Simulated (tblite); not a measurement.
# CH4BFO2 (SMILES COB(O)F), step by step

Aim: a series of 8 runs (IPEA1-xTB) of CH4BFO2. The setting varied is the displacement, accuracy. 

Program for the calculation: tblite 0.8.0.

5 further runs of the same task are left out: 5 set aside as unsound or not needed.

## 1. The structure to begin with

CH4BFO2 has 9 atoms, charge 0, and is taken as a singlet. As SMILES, `COB(O)F`. The shape is that of a PBE0-D4/def2-TZVP optimisation. This is one conformer, not always the lowest.

Bond lengths: C1–O2 1.414 Å, O2–B3 1.344 Å, B3–O4 1.361 Å, B3–F5 1.336 Å, C1–H6 1.092 Å, C1–H7 1.091 Å, C1–H8 1.092 Å, O4–H9 0.959 Å. Some angles: C1–O2–B3 122.2°, O2–B3–O4 122.7°, O2–B3–F5 117.4°, O4–B3–F5 119.9°, O2–C1–H6 108.8°, O2–C1–H7 111.8°, O2–C1–H8 108.7°, B3–O4–H9 112.6°, H6–C1–H7 109.3°, H6–C1–H8 108.7°.

## 2. The response to a field at IPEA1-xTB (run 1)

File xtb_job.py:

```python
import json
import numpy as np
from tblite.interface import Calculator
from tblite.library import ffi

symbols = ["C", "O", "B", "O", "F", "H", "H", "H", "H"]
numbers = np.array([6, 8, 5, 8, 9, 1, 1, 1, 1])
positions = np.array([  # bohr
    [-1.226999, 0.928422, -2.052054],
    [-0.920297, 1.303155, 0.575611],
    [0.605468, -0.160816, 1.983268],
    [1.966071, -2.105722, 0.991539],
    [0.758725, 0.354702, 4.450872],
    [-3.215369, 0.538950, -2.440392],
    [-0.076912, -0.638161, -2.742371],
    [-0.686160, 2.658845, -3.036034],
    [2.962524, -2.967059, 2.237436],
])

def dipole(field):
    calc = Calculator("IPEA1-xTB", numbers, positions, charge=0, uhf=0)
    calc.set("verbosity", 0)
    calc.set("accuracy", 0.1)
    calc.add("electric-field", ffi.new("double[3]", list(field)))
    return calc.singlepoint()

F = 0.0001  # field step, atomic units
sp = dipole([0.0, 0.0, 0.0])
alpha = np.array([(dipole(F * v).get('dipole') - dipole(-F * v).get('dipole')) / (2 * F) for v in np.eye(3)])
print(f"E = {sp.get('energy'):.8f} Eh")
print("polarizability tensor (bohr^3)")
for row in alpha:
    print("".join(f"{v:12.4f}" for v in row))
w = np.linalg.eigvalsh((alpha + alpha.T) / 2)
print("principal values", np.round(w, 3), " isotropic %.3f" % w.mean())
out = {k: np.asarray(sp.get(k)).tolist() for k in ("energy", "gradient", "charges", "dipole", "orbital-energies", "orbital-occupations")}
out.update(symbols=symbols, positions=(positions * 0.529177210903).tolist(), alpha=alpha.tolist())
json.dump(out, open("results.json", "w"))
```

Run with:

```
$ python xtb_job.py
```

Output:

```text
E = -21.28970175 Eh
polarizability tensor (bohr^3)
     16.4531     -5.8670      4.5011
     -5.8670     17.1053     -2.3426
      4.5011     -2.3427     21.6736
principal values [10.602 17.568 27.062]  isotropic 18.411
```

It took 0.46 s on 1 thread of Intel Xeon at 2.50GHz (Skylake/Cascade Lake), shared host.

## 3. The response to a field at IPEA1-xTB (run 2)

File calc.py:

```python
import json
import numpy as np
from tblite.interface import Calculator
from tblite.library import ffi

symbols = ["C", "O", "B", "O", "F", "H", "H", "H", "H"]
numbers = np.array([6, 8, 5, 8, 9, 1, 1, 1, 1])
positions = np.array([  # bohr
    [-1.226999, 0.928422, -2.052054],
    [-0.920297, 1.303155, 0.575611],
    [0.605468, -0.160816, 1.983268],
    [1.966071, -2.105722, 0.991539],
    [0.758725, 0.354702, 4.450872],
    [-3.215369, 0.538950, -2.440392],
    [-0.076912, -0.638161, -2.742371],
    [-0.686160, 2.658845, -3.036034],
    [2.962524, -2.967059, 2.237436],
])

def dipole(field):
    calculator = Calculator("IPEA1-xTB", numbers, positions, charge=0, uhf=0)
    calculator.set("verbosity", 0)
    calculator.set("accuracy", 0.1)
    calculator.add("electric-field", ffi.new("double[3]", list(field)))
    return calculator.singlepoint()

F = 0.0005  # field step, atomic units
sp = dipole([0.0, 0.0, 0.0])
alpha = np.array([(dipole(F * v).get('dipole') - dipole(-F * v).get('dipole')) / (2 * F) for v in np.eye(3)])
print(f"E = {sp.get('energy'):.8f} Eh")
print("polarizability tensor (bohr^3)")
for row in alpha:
    print("".join(f"{v:12.4f}" for v in row))
w = np.linalg.eigvalsh((alpha + alpha.T) / 2)
print("principal values", np.round(w, 3), " isotropic %.3f" % w.mean())
out = {k: np.asarray(sp.get(k)).tolist() for k in ("energy", "gradient", "charges", "dipole", "orbital-energies", "orbital-occupations")}
out.update(symbols=symbols, positions=(positions * 0.529177210903).tolist(), alpha=alpha.tolist())
json.dump(out, open("results.json", "w"))
```

Run with:

```
$ python calc.py
```

Output:

```text
E = -21.28970175 Eh
polarizability tensor (bohr^3)
     16.4532     -5.8670      4.5011
     -5.8670     17.1054     -2.3426
      4.5012     -2.3427     21.6738
principal values [10.602 17.568 27.062]  isotropic 18.411
```

Run time: 0.46 s. Hardware: 1 thread of Intel Xeon at 2.50GHz (Skylake/Cascade Lake), shared host.


## 4. The energy at IPEA1-xTB (run 8)

File job.py:

```python
# IPEA1-xTB single point
import json
import numpy as np
from tblite.interface import Calculator

symbols = ["C", "O", "B", "O", "F", "H", "H", "H", "H"]
numbers = np.array([6, 8, 5, 8, 9, 1, 1, 1, 1])
positions = np.array([  # bohr
    [-1.226999, 0.928422, -2.052054],
    [-0.920297, 1.303155, 0.575611],
    [0.605468, -0.160816, 1.983268],
    [1.966071, -2.105722, 0.991539],
    [0.758725, 0.354702, 4.450872],
    [-3.215369, 0.538950, -2.440392],
    [-0.076912, -0.638161, -2.742371],
    [-0.686160, 2.658845, -3.036034],
    [2.962524, -2.967059, 2.237436],
])

calc = Calculator("IPEA1-xTB", numbers, positions, charge=0, uhf=0)
calc.set("accuracy", 0.01)
wfn = calc.singlepoint()

print(f"E(total): {wfn.get('energy') * 2625.4996:.8f} kJ/mol")
eps = np.atleast_2d(wfn.get("orbital-energies")) * 27.211386
occ = np.atleast_2d(wfn.get("orbital-occupations"))
filled = occ.sum(axis=0) if eps.shape[0] == 1 else occ[0]
homo = np.nonzero(filled > 0.5)[0].max()
print("  MO   occupation   energy/eV")
for i in range(max(0, homo - 4), min(eps.shape[1], homo + 5)):
    print(f"{i + 1:4d} {filled[i]:10.4f} {eps[0, i]:12.4f}")
mu = wfn.get("dipole") * 2.541746
print(f"dipole: {np.linalg.norm(mu):.4f} D, components " + " ".join(f"{c:.4f}" for c in mu))
q = wfn.get("charges")
print("Charges:", " ".join(f"{s}{i + 1}={c:+.4f}" for i, (s, c) in enumerate(zip(symbols, q))))
out = {k: np.asarray(wfn.get(k)).tolist() for k in ("energy", "gradient", "charges", "dipole", "orbital-energies", "orbital-occupations")}
out.update(symbols=symbols, positions=(positions * 0.529177210903).tolist())
json.dump(out, open("results.json", "w"))
```

Run with:

```
$ python job.py
```

Output:

```text
------------------------------------------------------------
  cycle        total energy    energy error   density error
------------------------------------------------------------
      1     -21.03636918131  -2.1214857E+01   5.3227826E-01
      2     -21.26432654107  -2.2795736E-01   3.0808961E-01
      3     -21.26719924207  -2.8727010E-03   1.4317312E-01
      4     -21.28833076162  -2.1131520E-02   1.9418136E-02
      5     -21.28964188842  -1.3111268E-03   4.4680941E-03
      6     -21.28969152678  -4.9638358E-05   1.5124066E-03
      7     -21.28970139418  -9.8673985E-06   3.4833807E-04
      8     -21.28970170818  -3.1399773E-07   1.3210125E-04
      9     -21.28970173859  -3.0410874E-08   5.3511292E-05
     10     -21.28970175302  -1.4435493E-08   1.9649911E-06
     11     -21.28970175303  -9.2796881E-12   8.3028541E-07
     12     -21.28970175304  -2.9878322E-12   1.1444268E-07
------------------------------------------------------------

 total:                                   0.015 sec
E(total): -55896.10343672 kJ/mol
  MO   occupation   energy/eV
  11     2.0000     -15.6656
  12     2.0000     -15.1323
  13     2.0000     -15.0852
  14     2.0000     -13.9347
  15     2.0000     -13.5595
  16     0.0000      -7.0522
  17     0.0000      -6.1139
  18     0.0000      -3.3888
  19     0.0000      -2.8561
dipole: 2.6285 D, components 0.7355 -1.4795 -2.0443
Charges: C1=+0.0397 O2=-0.2203 B3=+0.2151 O4=-0.2949 F5=-0.1827 H6=+0.0597 H7=+0.0610 H8=+0.0598 H9=+0.2626
```

It took 0.37 s on 1 thread of Intel Xeon at 2.50GHz (Skylake/Cascade Lake), shared host.

## 5. All runs side by side

```csv
run,level,displacement,accuracy,energy (Eh),dipole moment (D),HOMO energy (eV),LUMO energy (eV),wall time
1,IPEA1-xTB,0.0001,0.1,-21.289702,2.63,-13.56,-7.05,0.46 s
2,IPEA1-xTB,0.0005,0.1,-21.289702,2.63,-13.56,-7.05,0.46 s
3,IPEA1-xTB,0.002,0.1,-21.289702,2.63,-13.56,-7.05,0.47 s
4,IPEA1-xTB (accuracy 3),–,3,-21.289702,2.63,-13.56,-7.05,0.37 s
5,IPEA1-xTB,–,1,-21.289702,2.63,-13.56,-7.05,0.43 s
6,IPEA1-xTB,–,0.3,-21.289702,2.63,-13.56,-7.05,0.47 s
7,IPEA1-xTB,–,0.1,-21.289702,2.63,-13.56,-7.05,0.29 s
8,IPEA1-xTB,–,0.01,-21.289702,2.63,-13.56,-7.05,0.37 s
```

Convergence of the total energy of singlet CH4BFO2 with the accuracy, against the last point:

```csv
accuracy,from the last (mEh),wall time
3,+0.000,0.37 s
1,+0.000,0.43 s
0.3,+0.000,0.47 s
0.1,+0.000,0.29 s
0.01,+0.000,0.37 s
```

Convergence of the dipole moment of singlet CH4BFO2 with the accuracy, against the last point:

```csv
accuracy,from the last (D),wall time
3,-0.0002,0.37 s
1,-0.0000,0.43 s
0.3,-0.0000,0.47 s
0.1,-0.0000,0.29 s
0.01,+0.0000,0.37 s
```

## 6. Results

| quantity | value |
| --- | --- |
| run 8, IPEA1-xTB: total energy | -21.28970 Eh |
| run 8, IPEA1-xTB: dipole moment | 2.63 D |
| run 8, IPEA1-xTB: HOMO energy | -13.56 eV |
| run 8, IPEA1-xTB: LUMO energy | -7.05 eV |
| run 8, IPEA1-xTB: HOMO–LUMO gap | 6.51 eV |
| run 8, IPEA1-xTB: largest force on an atom | 0.633 eV/Å |

What this shows: The total energy agrees within 0.001 eV over the runs. All runs together took 3.3 s, the longest 0.47 s.
